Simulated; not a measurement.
# Zn4C3: from a guess to a relaxed structure, part 2 of 3

The task: take a trial cell of Zn4C3 to zero force and stress, then test the end with a random kick.

DFT PBE, scalar-relativistic, plane waves, PAW. Earlier steps stand in the parts before.

## 4. Final relaxation

The end of the coarse run is made exact in the group found at a tolerance of 0.06 Å and reduced to its primitive cell.

The input, input.yaml:

```yaml
crystal:
  lattice:
    - [4.3380537772, 0.0, 0.0]
    - [0.0, 4.3380537772, 0.0]
    - [0.0, 0.0, 4.3380537772]
  atoms:
    - { symbol: Zn, position: [0.5, 0.5, 0.5] }
    - { symbol: Zn, position: [0.5, 0.0, 0.0] }
    - { symbol: Zn, position: [0.0, 0.5, 0.0] }
    - { symbol: Zn, position: [0.0, 0.0, 0.5] }
    - { symbol: C, position: [0.0, 0.5, 0.5] }
    - { symbol: C, position: [0.5, 0.0, 0.5] }
    - { symbol: C, position: [0.5, 0.5, 0.0] }
basis:
  ecutwfc: 420
kpoints:
  mp_grid: { grid: [10, 10, 10] }
hamiltonian:
  xc: pbe
scf:
  occupations: { method: gaussian, width: 0.1 }
output:
  forces: true
  stress: true
  eigenvalues: true
  write_density: true
  write_potential: true
  elf: true
  volumetric_format: npy
relax:
  adjacent_minimum: "off"
  f_tol: 0.01
  max_steps: 80
  cell: { stress_tol: 0.05 }
```

Launch:

```
dft run input.yaml --threads 1 --pin off --max-ram 2048MiB --backend cpu --events-out ev --progress --plain --runs-dir out
```

What it wrote:

```text
Warning: RAYON_NUM_THREADS=1 ignored (pool sized by the plan → 1); use --threads N
Engine: dft, aarch64-unknown-linux-gnu
Pseudopotentials: kind: paw
Pseudopotential: Zn, paw, valence charge 12, recommended cutoff 420 eV (normal), Zn.paw
Pseudopotential: C, paw, valence charge 4, recommended cutoff 420 eV (normal), C.paw
Functional definition: PBE
  parameter kappa = 0.804
  parameter beta = 0.06672455060314922
  exchange = pbe_x(kappa = kappa, mu = beta*pi^2/3)
  correlation = pbe_c(beta = beta)
Crystal: 7 atoms, lattice volume = 81.637 Å³
Basis set: ecut = 420 eV, 1575 PW (Γ), exchange–correlation on 60×60×60 points (8 copies of the dense FFT grid, shifted against one another)
Bands: 37, of which v1, the nominal top of the filled ones, is band 30 counted from 1 (29 counted from 0)
Symmetry: 48 space group operations
Space group: Pm-3m (ITA 221), of the structure as read, at distance tolerance 4.3e-5 Å
k-points: 56 of 1000
Non-local potential: Zn, projectors of the file, l = 0: 2, l = 1: 2, l = 2: 3, l = 3: 1
Non-local potential: C, projectors of the file, l = 0: 2, l = 1: 2, l = 2: 1
PAW form: soft (Blöchl's): semilocal exchange-correlation on the pseudo side does not see the compensation charge
PAW one-centre angular grid: Zn, 590 points (default); XC on 64 Gauss nodes
PAW one-centre angular grid: C, 110 points (default); XC on 64 Gauss nodes
Initial density: superposition of atomic densities (neutral atoms: chi_scale 0, normalization atom), corrected by the library's trained network
Initial wavefunctions: pseudopotential atomic-orbital guess
Functional: x = pbe(κ = 0.804, μ = 0.2195149727645171), c = pbe(β = 0.06672455060314922)
SCF iter   1: F=—  HF=-14019.669320 eV  |F-HF|=—  |Δ(HF+E_count)|=         —  Δρ=4.13e-3  dr2=1.39e-2  ethr=1.77e-3  ⟨swp⟩=6.7  Hψ=8177  notcnv=0
preconditioner: auto → Kerker (q_TF=auto, 2.592 Å⁻¹)  [metal: Δε(μ)=0.033 eV  Ē_g=10.067 eV  σ=0.100 eV  W_gap=0.19  n_scr=26 (ndim 8)  ℏωp=31.8 eV  f_vac=0.000  D(μ)=5.32/eV (n_scr^D=56)]
SCF iter   2: F=—  HF=-14019.669114 eV  |F-HF|=—  |Δ(HF+E_count)|=   2.06e-4  Δρ=1.72e-3  dr2=2.53e-3  ethr=2.32e-5  ⟨swp⟩=2.4  Hψ=4068  notcnv=0  defer=2
SCF iter   3: F=—  HF=-14019.668858 eV  |F-HF|=—  |Δ(HF+E_count)|=   2.55e-4  Δρ=9.54e-4  dr2=6.89e-4  ethr=4.22e-6  ⟨swp⟩=2.1  Hψ=3588  notcnv=0  defer=2
SCF iter   4: F=—  HF=-14019.668752 eV  |F-HF|=—  |Δ(HF+E_count)|=   1.06e-4  Δρ=2.65e-4  dr2=4.17e-5  ethr=1.15e-6  ⟨swp⟩=2.1  Hψ=3332  notcnv=0  defer=2
SCF iter   5: F=—  HF=-14019.668672 eV  |F-HF|=—  |Δ(HF+E_count)|=   8.05e-5  Δρ=7.18e-5  dr2=4.43e-6  ethr=6.95e-8  ⟨swp⟩=2.0  Hψ=3300  notcnv=0  defer=2
SCF iter   6: F=—  HF=-14019.668672 eV  |F-HF|=—  |Δ(HF+E_count)|=   3.99e-7  Δρ=2.39e-5  dr2=4.89e-7  ethr=7.38e-9  ⟨swp⟩=2.3  Hψ=3388  notcnv=0  defer=2
SCF iter   7: F=—  HF=-14019.668672 eV  |F-HF|=—  |Δ(HF+E_count)|=   1.49e-9  Δρ=1.87e-5  dr2=2.08e-7  ethr=1.67e-10  ⟨swp⟩=11.9  Hψ=17873  notcnv=0
SCF iter   8: F=-14019.668671 eV  HF=-14019.668671 eV  |F-HF|=2.18e-8  |Δ(HF+E_count)|=   9.96e-8  Δρ=4.52e-6  dr2=3.85e-8  ethr=1.67e-10  ⟨swp⟩=8.4  Hψ=14123  notcnv=0
SCF 1 converged in 8 iterations: F = -14019.668671 eV  dr2 = 3.85e-8
relax step   1: F+E_penalty+E_count = -14019.66867145 eV  Δ(F+E_penalty+E_count) = +0.000e0 eV  max|allowed force component| = 3.398e-29 eV/Å  Δτ_max = 0.0000 Å  P = +0.790 GPa  Ω = 81.637 Å³  (8 SCF iters, dr2 threshold 1.00e-7 eV, accepted)
Crystal: 7 atoms, lattice volume = 81.943 Å³
Initial density: handed on by an earlier stage of this run
Initial wavefunctions: those handed on with the density
iter 1 solved again at ethr=8.41e-7 eV; its pass at ethr=3.10e-3 eV (dr2=5.04e-4 eV) is discarded
SCF iter   1: F=—  HF=-14019.669379 eV  |F-HF|=—  |Δ(HF+E_count)|=         —  Δρ=7.30e-4  dr2=5.25e-4  ethr=8.41e-7  ⟨swp⟩=2.5  Hψ=9170  notcnv=0
preconditioner: auto → Kerker (q_TF=auto, 2.590 Å⁻¹)  [metal: Δε(μ)=0.023 eV  Ē_g=10.071 eV  σ=0.100 eV  W_gap=0.13  n_scr=26 (ndim 8)  ℏωp=31.8 eV  f_vac=0.000  D(μ)=5.27/eV (n_scr^D=56)]
SCF iter   2: F=—  HF=-14019.669183 eV  |F-HF|=—  |Δ(HF+E_count)|=   1.96e-4  Δρ=2.88e-4  dr2=1.09e-4  ethr=8.41e-7  ⟨swp⟩=2.1  Hψ=3699  notcnv=0
SCF iter   3: F=—  HF=-14019.669153 eV  |F-HF|=—  |Δ(HF+E_count)|=   2.92e-5  Δρ=1.48e-4  dr2=1.60e-5  ethr=1.82e-7  ⟨swp⟩=2.4  Hψ=3772  notcnv=0
iter 4 did not close the SCF: its close was put off for the readings that it lacked (scf_convergence_deferred on its scf_iter line)
SCF iter   4: F=-14019.669149 eV  HF=-14019.669148 eV  |F-HF|=4.91e-8  |Δ(HF+E_count)|=   4.94e-6  Δρ=3.30e-5  dr2=5.48e-7  ethr=2.67e-8  ⟨swp⟩=2.0  Hψ=3558  notcnv=0
iter 5 did not close the SCF: its close was put off for the readings that it lacked (scf_convergence_deferred on its scf_iter line)
SCF iter   5: F=-14019.669149 eV  HF=-14019.669149 eV  |F-HF|=6.70e-8  |Δ(HF+E_count)|=   2.44e-7  Δρ=8.97e-6  dr2=7.75e-8  ethr=9.14e-10  ⟨swp⟩=2.0  Hψ=3547  notcnv=0
SCF iter   6: F=-14019.669149 eV  HF=-14019.669149 eV  |F-HF|=7.25e-8  |Δ(HF+E_count)|=   5.37e-9  Δρ=8.29e-6  dr2=3.56e-8  ethr=1.29e-10  ⟨swp⟩=5.6  Hψ=12945  notcnv=0
SCF 2 converged in 6 iterations: F = -14019.669149 eV  dr2 = 3.56e-8
relax step   2: F+E_penalty+E_count = -14019.66914862 eV  Δ(F+E_penalty+E_count) = -4.772e-4 eV  max|allowed force component| = 9.335e-30 eV/Å  Δτ_max = 0.0000 Å  P = +0.323 GPa  Ω = 81.943 Å³  energy of the carried Pulay correction = -5.847e-4 eV  (6 SCF iters, dr2 threshold 7.00e-7 eV, accepted)
Crystal: 7 atoms, lattice volume = 82.155 Å³
iter 1 solved again at ethr=3.99e-7 eV; its pass at ethr=3.10e-3 eV (dr2=2.40e-4 eV) is discarded
SCF iter   1: F=—  HF=-14019.669121 eV  |F-HF|=—  |Δ(HF+E_count)|=         —  Δρ=5.02e-4  dr2=2.48e-4  ethr=3.99e-7  ⟨swp⟩=2.4  Hψ=9135  notcnv=0
preconditioner: auto → Kerker (q_TF=auto, 2.589 Å⁻¹)  [metal: Δε(μ)=0.023 eV  Ē_g=10.053 eV  σ=0.100 eV  W_gap=0.13  n_scr=26 (ndim 8)  ℏωp=31.7 eV  f_vac=0.000  D(μ)=5.26/eV (n_scr^D=56)]
SCF iter   2: F=—  HF=-14019.668976 eV  |F-HF|=—  |Δ(HF+E_count)|=   1.45e-4  Δρ=1.98e-4  dr2=5.20e-5  ethr=3.99e-7  ⟨swp⟩=2.1  Hψ=3691  notcnv=0
SCF iter   3: F=—  HF=-14019.668962 eV  |F-HF|=—  |Δ(HF+E_count)|=   1.39e-5  Δρ=1.02e-4  dr2=7.56e-6  ethr=8.66e-8  ⟨swp⟩=2.4  Hψ=3752  notcnv=0
SCF iter   4: F=—  HF=-14019.668960 eV  |F-HF|=—  |Δ(HF+E_count)|=   2.33e-6  Δρ=2.28e-5  dr2=2.65e-7  ethr=1.26e-8  ⟨swp⟩=2.0  Hψ=3562  notcnv=0
iter 5 did not close the SCF: its close was put off for the readings that it lacked (scf_convergence_deferred on its scf_iter line)
SCF iter   5: F=-14019.668960 eV  HF=-14019.668960 eV  |F-HF|=3.10e-8  |Δ(HF+E_count)|=   1.13e-7  Δρ=5.91e-6  dr2=3.69e-8  ethr=4.41e-10  ⟨swp⟩=2.0  Hψ=3575  notcnv=0
SCF iter   6: F=-14019.668960 eV  HF=-14019.668960 eV  |F-HF|=3.66e-8  |Δ(HF+E_count)|=   1.58e-9  Δρ=5.87e-6  dr2=1.76e-8  ethr=6.15e-11  ⟨swp⟩=5.3  Hψ=12779  notcnv=0
SCF 3 converged in 6 iterations: F = -14019.668960 eV  dr2 = 1.76e-8
relax step   3: F+E_penalty+E_count = -14019.66895988 eV  Δ(F+E_penalty+E_count) = +1.887e-4 eV  max|allowed force component| = 9.222e-30 eV/Å  Δτ_max = 0.0000 Å  P = +0.004 GPa  Ω = 82.155 Å³  energy of the carried Pulay correction = -9.902e-4 eV  (6 SCF iters, dr2 threshold 2.61e-7 eV, accepted)
Initial wavefunctions: pseudopotential atomic-orbital guess (no wavefunctions were taken with the density)
iter 1 solved again at ethr=5.46e-8 eV; its pass at ethr=3.10e-3 eV (dr2=3.28e-5 eV) is discarded
SCF iter   1: F=—  HF=-14019.669324 eV  |F-HF|=—  |Δ(HF+E_count)|=         —  Δρ=3.79e-4  dr2=2.61e-6  ethr=5.46e-8  ⟨swp⟩=3.0  Hψ=13993  notcnv=0
preconditioner: auto → Kerker (q_TF=auto, 2.589 Å⁻¹)  [metal: Δε(μ)=0.004 eV  Ē_g=10.047 eV  σ=0.100 eV  W_gap=0.02  n_scr=26 (ndim 8)  ℏωp=31.7 eV  f_vac=0.000  D(μ)=5.26/eV (n_scr^D=56)]
SCF iter   2: F=—  HF=-14019.669760 eV  |F-HF|=—  |Δ(HF+E_count)|=   4.36e-4  Δρ=1.93e-4  dr2=7.62e-7  ethr=4.34e-9  ⟨swp⟩=2.4  Hψ=3767  notcnv=0
SCF iter   3: F=—  HF=-14019.669942 eV  |F-HF|=—  |Δ(HF+E_count)|=   1.82e-4  Δρ=2.13e-5  dr2=4.47e-8  ethr=1.27e-9  ⟨swp⟩=2.6  Hψ=3661  notcnv=0
SCF iter   4: F=—  HF=-14019.669943 eV  |F-HF|=—  |Δ(HF+E_count)|=   1.70e-6  Δρ=2.03e-6  dr2=3.36e-9  ethr=7.46e-11  ⟨swp⟩=2.0  Hψ=3612  notcnv=0
SCF iter   5: F=—  HF=-14019.669943 eV  |F-HF|=—  |Δ(HF+E_count)|=  3.69e-10  Δρ=6.77e-7  dr2=5.32e-10  ethr=5.59e-12  ⟨swp⟩=2.1  Hψ=3232  notcnv=0
SCF iter   6: F=—  HF=-14019.669943 eV  |F-HF|=—  |Δ(HF+E_count)|=  3.26e-10  Δρ=4.79e-7  dr2=1.53e-10  ethr=1.00e-12  ⟨swp⟩=2.0  Hψ=3352  notcnv=0
SCF iter   7: F=-14019.669943 eV  HF=-14019.669943 eV  |F-HF|=6.73e-11  |Δ(HF+E_count)|=  3.84e-10  Δρ=2.92e-7  dr2=4.59e-11  ethr=1.00e-12  ⟨swp⟩=6.1  Hψ=10158  notcnv=0
SCF 4 converged in 7 iterations: F = -14019.669943 eV  dr2 = 4.59e-11
relax step   4: F+E_penalty+E_count = -14019.66994329 eV  Δ(F+E_penalty+E_count) = -9.834e-4 eV  max|allowed force component| = 5.287e-30 eV/Å  Δτ_max = 0.0000 Å  P = +0.008 GPa  Ω = 82.155 Å³  stress off target by 8.16e-3 GPa  SCF on the basis re-selected at this cell (its energy is not comparable with the rows above)  (7 SCF iters)
basis re-selected at this cell: Δ(F+E_penalty+E_count) = -9.834e-4 eV, ΔP = +0.005 GPa vs the last step (what re-selecting the basis moved, of the pressure what is left beyond the Pulay correction that the steps carried, after the strain that the cell walked since its last selection, with what the two solves' SCF thresholds leave and, on support functions, any second-order correction that the steps lacked; it is no measure of the basis error at this ecutwfc). This SCF's stress stands 8.16e-3 GPa from its target on what of the cell is left free (relax.cell.stress_tol is 5.00e-2 GPa) and its largest allowed force component is 5.29e-30 eV/Å (relax.f_tol is 1.00e-2 eV/Å): within both
SCF converged after 7 iterations
Free energy (F): -14019.669943 eV
Harris-Foulkes:  -14019.669943 eV  (|F-HF|=6.73e-11)
Internal energy: -14019.643653 eV  (E = F + TS)
E sigma→0 (E₀):  -14019.656798 eV
Entropy (-TS):   -0.026291 eV (-3.756 meV/atom)
Fermi energy:    10.145381 eV
--- Per-component energies (eV) ---
  E_band       = 227.227980
  E_kinetic    = 773.448503
  E_local      = -6540.264361  (includes V_loc(G=0)·N_el)
  E_nonlocal   = 2527.245008
  E_hartree    = 2717.112271
  E_xc         = -690.931594
  E_vxc        = -384.019027  (∫ρ·V_xc dr)
  E_paw        = -7594.499930  (= ΣΔE_a)
  E_vpaw       = -1583.405530  (= ΣTr[D̂ρ^β])
  E_aug_tail   = -0.001105  (compensation charges beyond the density's cutoff)
  E_ewald      = -5211.752444
  E_smearing   = -0.026291  (= −TS)
  E_closure    = -0.000000  (closes the sum)
  Σ components = -14019.669943   (vs F -14019.669943, Δ=0.00e0)
--- Forces (eV/Å), atoms counted from 1 ---
  atom   1  Zn    -0.00000000     0.00000000     0.00000000
  atom   2  Zn    -0.00000000     0.00000000    -0.00000000
  atom   3  Zn    -0.00000000     0.00000000    -0.00000000
  atom   4  Zn    -0.00000000    -0.00000000     0.00000000
  atom   5  C      0.00000000    -0.00000000    -0.00000000
  atom   6  C     -0.00000000    -0.00000000     0.00000000
  atom   7  C     -0.00000000     0.00000000     0.00000000
  max |Σ_I F_I| component: 1.45e-29 eV/Å
--- Stress (GPa, compression-positive) ---
        0.008157       0.000000      -0.000000
        0.000000       0.008157       0.000000
        0.000000       0.000000       0.008157
  P = ⅓ Tr σ = 0.0082 GPa (0.082 kbar)
--- Band table (eV; the first three rows and the last of 56) ---
  k-point 0: bands = ["-3.3466", "-0.5635", "-0.5635", "2.6752", "2.7950", "2.7950", "2.7950", "3.1706", "3.1706", "3.1706", "3.2823", "3.2823", "3.4802", "3.4815", "3.4815", "3.5504", "3.5504", "3.5504", "3.7107", "3.7107", "3.7107", "5.1217", "5.1217", "5.1217", "5.5383", "5.5383", "8.6813", "8.6813", "8.6813", "9.1644", "10.1352", "10.1352", "10.1352", "13.8258", "13.8258", "15.0441", "17.0812"]
  k-point 1: bands = ["-3.2843", "-0.5958", "-0.5287", "2.6930", "2.8000", "2.8000", "2.8035", "3.1623", "3.1765", "3.1765", "3.2523", "3.2844", "3.4388", "3.4498", "3.4772", "3.5127", "3.5127", "3.5504", "3.6631", "3.6631", "3.7107", "4.4343", "5.2473", "5.2473", "5.5115", "6.1692", "8.5591", "8.6554", "8.6554", "9.3634", "9.9890", "10.0963", "10.0963", "13.8697", "14.1559", "15.2751", "16.8671"]
  k-point 2: bands = ["-3.1014", "-0.7096", "-0.4320", "2.7434", "2.8162", "2.8162", "2.8278", "3.1383", "3.1515", "3.1946", "3.1946", "3.2726", "3.3376", "3.3383", "3.3987", "3.3987", "3.4661", "3.5504", "3.5788", "3.5788", "3.7107", "3.7451", "5.4430", "5.5662", "5.5662", "6.7436", "8.2986", "8.5404", "8.5404", "9.3904", "10.0280", "10.0280", "10.2241", "13.9157", "15.0188", "15.7907", "16.4466"]
  k-point 55: bands = ["-0.2046", "-0.2046", "-0.2046", "1.7574", "2.0189", "2.0189", "2.0189", "2.6712", "2.6712", "2.6712", "2.7416", "2.7416", "3.0278", "3.0278", "3.0278", "3.4735", "3.4735", "3.4735", "3.5770", "3.5770", "3.5816", "3.5816", "3.5816", "5.1179", "5.6771", "5.6771", "5.6771", "8.0011", "12.2064", "12.2064", "12.2083", "12.2083", "12.2083", "17.5223", "17.5223", "17.5223", "18.1861"]
--- Relaxed structure (3 steps of the walk, 3 accepted, 1 SCFs on fresh bases) ---
  F+E_penalty+E_count = -14019.66994329 eV   max|allowed force component| = 5.287e-30 eV/Å   (the final SCF, on the basis selected at the relaxed cell)
  cell:  # Å, volume = 82.1555 Å³
    - [4.347225127759107, -5.617295671129437e-35, -1.6049416203226965e-35]
    - [-5.617295671129437e-35, 4.347225127759107, -1.6049416203226965e-35]
    - [-1.6049416203226965e-35, -1.6049416203226965e-35, 4.347225127759107]
  atoms:
    - { symbol: Zn, position: [0.5, 0.5, 0.5] }
    - { symbol: Zn, position: [0.5, 9.677597992898065e-40, 1.3548637369121835e-39] }
    - { symbol: Zn, position: [-3.612969937891302e-39, 0.5, 1.3548637385946889e-39] }
    - { symbol: Zn, position: [1.4451879896672612e-38, -8.38725179013528e-40, 0.5] }
    - { symbol: C, position: [-3.612969965230678e-39, 0.5, 0.5] }
    - { symbol: C, position: [0.5, -1.1903445691104836e-38, 0.5] }
    - { symbol: C, position: [0.5, 0.5, -1.8064849797462933e-39] }
```

Wall time 52 s (1 thread of Arm Neoverse V1, shared host); peak memory 0.43 GiB.

The steps of the relaxation:

```csv
step,E - E(step 1) (eV/cell),largest force component (eV/Å),pressure (GPa),volume (Å³)
1,0.0000,0.0000,0.79,81.64
2,-0.0005,0.0000,0.32,81.94
3,-0.0003,0.0000,0.00,82.16
4,-0.0013,0.0000,0.01,82.16
```

Step 1 is the start. Step 4 repeats the geometry before it on a plane-wave basis chosen anew for that cell, so its energy need not be comparable with the rows above.

|  | before | after | change |
| --- | --- | --- | --- |
| a (Å) | 4.338 | 4.347 | +0.2 % |
| b (Å) | 4.338 | 4.347 | +0.2 % |
| c (Å) | 4.338 | 4.347 | +0.2 % |
| volume (Å³/atom) | 11.66 | 11.74 | +0.6 % |
| shortest distance (Å) | 2.169 | 2.174 | +0.2 % |
| space group (0.01 Å) | Pm-3m | Pm-3m | same |

The run keeps the 48 symmetry operations of the start, so it could not have lowered the symmetry.

Density in a lattice plane of the grid's cell (edges 4.35 and 4.35 Å, at 0.500 of the third edge), which holds Zn and C.

Ten even steps from '0' (0.18 e/Å³) to '9' (45.75 e/Å³):
```
641000000000000000000014
110000000000000000000001
000000000000000000000000
000000000000000000000000
000000000000000000000000
000000000000000000000000
000000000000000000000000
000000000001110000000000
000000000014641000000000
000000000026962000000000
000000000014641000000000
000000000001110000000000
000000000000000000000000
000000000000000000000000
000000000000000000000000
000000000000000000000000
000000000000000000000000
110000000000000000000001
641000000000000000000014
962000000000000000000026
```
Columns run along the first of these edges and rows up along the second, over one cell in 24 and 20 even steps from the bottom left corner. Atoms in the plane (fractional): Zn at (0.50, 0.50), Zn at (1.00, 0.00), C at (1.00, 0.50), C at (0.50, 1.00).

ELF in the same plane.

Values, 12 rows by 12 columns:
```
0.01 0.04 0.17 0.37 0.75 0.70 0.47 0.70 0.75 0.37 0.17 0.04
0.14 0.17 0.17 0.26 0.54 0.73 0.77 0.73 0.54 0.26 0.17 0.17
0.41 0.37 0.26 0.18 0.24 0.34 0.37 0.34 0.24 0.18 0.26 0.37
0.80 0.75 0.54 0.24 0.16 0.17 0.14 0.17 0.16 0.24 0.54 0.75
0.50 0.70 0.73 0.34 0.17 0.04 0.01 0.04 0.17 0.34 0.73 0.70
0.02 0.47 0.77 0.37 0.14 0.01 0.00 0.01 0.14 0.37 0.77 0.47
0.50 0.70 0.73 0.34 0.17 0.04 0.01 0.04 0.17 0.34 0.73 0.70
0.80 0.75 0.54 0.24 0.16 0.17 0.14 0.17 0.16 0.24 0.54 0.75
0.41 0.37 0.26 0.18 0.24 0.34 0.37 0.34 0.24 0.18 0.26 0.37
0.14 0.17 0.17 0.26 0.54 0.73 0.77 0.73 0.54 0.26 0.17 0.17
0.01 0.04 0.17 0.37 0.75 0.70 0.47 0.70 0.75 0.37 0.17 0.04
0.00 0.01 0.14 0.41 0.80 0.50 0.02 0.50 0.80 0.41 0.14 0.01
```
Columns run along the first of these edges and rows up along the second, over one cell in 12 and 12 even steps from the bottom left corner. Atoms in the plane (fractional): Zn at (0.50, 0.50), Zn at (1.00, 0.00), C at (1.00, 0.50), C at (0.50, 1.00).

Both are smooth fields of the valence electrons: close to the nuclei they are not physical.

The highest ELF values outside the cores: 0.80 in the shell around C, 0.7 Å from C.

## 5. Kick test: the unmoved cell on a coarse mesh

The input, input.yaml:

```yaml
crystal:
  lattice:
    - [4.3472251278, 0.0, 0.0]
    - [0.0, 4.3472251278, 0.0]
    - [0.0, 0.0, 4.3472251278]
  atoms:
    - { symbol: Zn, position: [0.5, 0.5, 0.5] }
    - { symbol: Zn, position: [0.5, 0.0, 0.0] }
    - { symbol: Zn, position: [1.0, 0.5, 0.0] }
    - { symbol: Zn, position: [0.0, 1.0, 0.5] }
    - { symbol: C, position: [1.0, 0.5, 0.5] }
    - { symbol: C, position: [0.5, 0.0, 0.5] }
    - { symbol: C, position: [0.5, 0.5, 1.0] }
basis:
  ecutwfc: 420
kpoints:
  mp_grid: { grid: [6, 6, 6] }
hamiltonian:
  xc: pbe
scf:
  occupations: { method: gaussian, width: 0.2 }
  lower_state_search: "off"
output:
  forces: true
  stress: true
  eigenvalues: true
```

Launch:

```
dft run input.yaml --threads 1 --pin off --max-ram 2048MiB --backend cpu --events-out ev --progress --plain --runs-dir out
```

What it wrote (excerpt; [...] marks lines left out):

```text
[...]
SCF converged after 8 iterations
Free energy (F): -14019.726303 eV
[...]
E sigma→0 (E₀):  -14019.700007 eV
Entropy (-TS):   -0.052593 eV (-7.513 meV/atom)
Fermi energy:    10.170141 eV
[...]
--- Forces (eV/Å), atoms counted from 1 ---
  atom   1  Zn     0.00000000    -0.00000000    -0.00000000
  atom   2  Zn     0.00000000    -0.00000000    -0.00000000
  atom   3  Zn     0.00000000    -0.00000000     0.00000000
  atom   4  Zn     0.00000000     0.00000000     0.00000000
  atom   5  C      0.00000000     0.00000000    -0.00000000
  atom   6  C      0.00000000    -0.00000000     0.00000000
  atom   7  C      0.00000000     0.00000000     0.00000000
[...]
--- Stress (GPa, compression-positive) ---
       -0.159967       0.000000       0.000000
        0.000000      -0.159967       0.000000
        0.000000       0.000000      -0.159967
  P = ⅓ Tr σ = -0.1600 GPa (-1.600 kbar)
--- Band table (eV; the first three rows and the last of 20) ---
[...]
```

Run time: 4.3 s. Hardware: 1 thread of Arm Neoverse V1, shared host; peak memory 0.34 GiB.

The cell holds 7 atoms.

(Continued in part 3 of 3.)
